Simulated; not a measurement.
# C2H7AlAsB: vertical spin-state energies from a Python script

Which spin state of C2H7AlAsB lies lowest at this geometry? The task is vertical spin-state energies, for C2H7AlAsB. SMILES: [AlH2][B]1C[AsH]C1.

All numbers are computed with an electronic-structure code, driven from Python. Level of theory: PBE/def2-SVP.

## (1) The structure

Bond lengths: Al1–B2 1.996 Å, B2–C3 1.580 Å, C3–As4 1.985 Å, B2–C5 1.627 Å, As4–C5 2.002 Å, Al1–H6 1.626 Å, Al1–H7 1.623 Å, C3–H8 1.083 Å, C3–H9 1.159 Å, As4–H10 1.505 Å, C5–H11 1.078 Å, C5–H12 1.081 Å. Angles (14 of 21 angles, heavy atoms first): Al1–B2–C3 135.1°, Al1–B2–C5 136.0°, C3–B2–C5 88.9°, B2–C3–As4 102.4°, C3–As4–C5 68.6°, B2–C5–As4 100.0°, B2–Al1–H6 122.9°, B2–Al1–H7 120.8°, B2–C3–H8 114.5°, B2–C3–H9 113.1°, As4–C3–H8 111.1°, As4–C3–H9 109.1°, C3–As4–H10 92.3°, C5–As4–H10 92.0°.

No structure file is read: the coordinates are typed or built in the script.

## (2) Script

Contents of spin_c2h7alasb.py:

```python
"""Vertical spin-state energies of C2H7AlAsB."""

import logging
import sys

import dft as az

logging.basicConfig(stream=sys.stdout, format="%(name)s: %(message)s")
log = logging.getLogger("c2h7alasb")
log.setLevel(logging.INFO)

geometry_ang = [
    ("Al", (-1.8414, 1.4826, 0.1864)),
    ("B", (-0.3591, 0.1517, 0.06)),
    ("C", (0.7772, -0.3542, 1.0343)),
    ("As", (1.7717, -1.6415, -0.1027)),
    ("C", (0.1781, -0.8981, -1.0603)),
    ("H", (-2.0927, 2.4029, 1.5037)),
    ("H", (-2.8457, 1.7307, -1.0641)),
    ("H", (0.4152, -0.8296, 1.9376)),
    ("H", (1.4969, 0.4899, 1.3709)),
    ("H", (2.6672, -0.5619, -0.6476)),
    ("H", (0.4824, -0.3714, -1.9501)),
    ("H", (-0.5727, -1.6565, -1.234)),
]
molecule = az.Crystal.molecule()
for symbol, xyz in geometry_ang:
    molecule = molecule.atom(symbol, xyz)

calc = molecule.calculation()
calc = calc.basis(gaussian="def2-SVP").functional("PBE")
found = {}
for unpaired in [0, 2, 4]:
    r = calc.spin("collinear", total=unpaired).run(threads=1, backend="cpu").report
    s = unpaired / 2
    found[unpaired] = r["free_energy_ev"]
    log.info(f"2S+1 = {unpaired + 1}: E = {found[unpaired]:.5f} eV, <S^2> = {abs(r['mean_field']['state']['spin_squared']):.3f} (pure state {s * (s + 1):.2f})")
lowest = min(found, key=found.get)
for unpaired, e in found.items():
    log.info(f"multiplicity {unpaired + 1}: {96.485332 * (e - found[lowest]):.1f} kJ/mol above the lowest")
```

## (3) The input behind the calls

The package turns the script's settings into the engine's input (first run):

```yaml
crystal:
  periodic: [false, false, false]
  atoms:
    - { symbol: Al, position_ang: [-1.8414, 1.4826, 0.1864] }
    - { symbol: B, position_ang: [-0.3591, 0.1517, 0.06] }
    - { symbol: C, position_ang: [0.7772, -0.3542, 1.0343] }
    - { symbol: As, position_ang: [1.7717, -1.6415, -0.1027] }
    - { symbol: C, position_ang: [0.1781, -0.8981, -1.0603] }
    - { symbol: H, position_ang: [-2.0927, 2.4029, 1.5037] }
    - { symbol: H, position_ang: [-2.8457, 1.7307, -1.0641] }
    - { symbol: H, position_ang: [0.4152, -0.8296, 1.9376] }
    - { symbol: H, position_ang: [1.4969, 0.4899, 1.3709] }
    - { symbol: H, position_ang: [2.6672, -0.5619, -0.6476] }
    - { symbol: H, position_ang: [0.4824, -0.3714, -1.9501] }
    - { symbol: H, position_ang: [-0.5727, -1.6565, -1.234] }
basis:
  gaussian:
    orbitals: def2-SVP
hamiltonian:
  xc: pbe
magnetization:
  spin_polarized: true
  initial_magnetization: 0.0
```

## (4) The run

Launch:

```sh
> python spin_c2h7alasb.py
```

What it wrote:

```text
c2h7alasb: 2S+1 = 1: E = -70271.04694 eV, <S^2> = 0.000 (pure state 0.00)
c2h7alasb: 2S+1 = 3: E = -70269.30120 eV, <S^2> = 2.003 (pure state 2.00)
c2h7alasb: 2S+1 = 5: E = -70265.01647 eV, <S^2> = 6.005 (pure state 6.00)
c2h7alasb: multiplicity 1: 0.0 kJ/mol above the lowest
c2h7alasb: multiplicity 3: 168.4 kJ/mol above the lowest
c2h7alasb: multiplicity 5: 581.9 kJ/mol above the lowest
```

Wall time 23 s (1 thread of AMD EPYC 9R45 (Zen 5), shared host); peak memory 0.32 GiB.

## (5) Inputs of later runs

The engine's inputs for the other runs:

Run 2, against run 1:

```diff
@@ -23 +23 @@
-  initial_magnetization: 0.0
+  initial_magnetization: 2.0
```

Run 3, against run 1:

```diff
@@ -23 +23 @@
-  initial_magnetization: 0.0
+  initial_magnetization: 4.0
```

Lines on the test bed's own set-up are left out of the output.

## (6) What each run gave

The 3 runs, in the order started:

```
run  2S+1  energy from run 1 (eV)  <S²>  SCF cycles  CPU time (s)
  1     1                  0.0000  0.00          27           4.5
  2     3                  1.7457  2.00          48           7.3
  3     5                  6.0305  6.01          90            11
```

## (7) Summary of results

```
        quantity             value
   runs compared                 3
          lowest  run 1 (2S+1 = 1)
next above it by          1.746 eV
```

What this shows: In order: multiplicity 1 (+0.00 eV), multiplicity 3 (+1.75 eV) and multiplicity 5 (+6.03 eV), all at the one geometry. The geometry is a force-field or estimated start, not a minimum of this method, and the basis set is short of its limit. All parts are taken at fixed geometry, without zero-point energy.
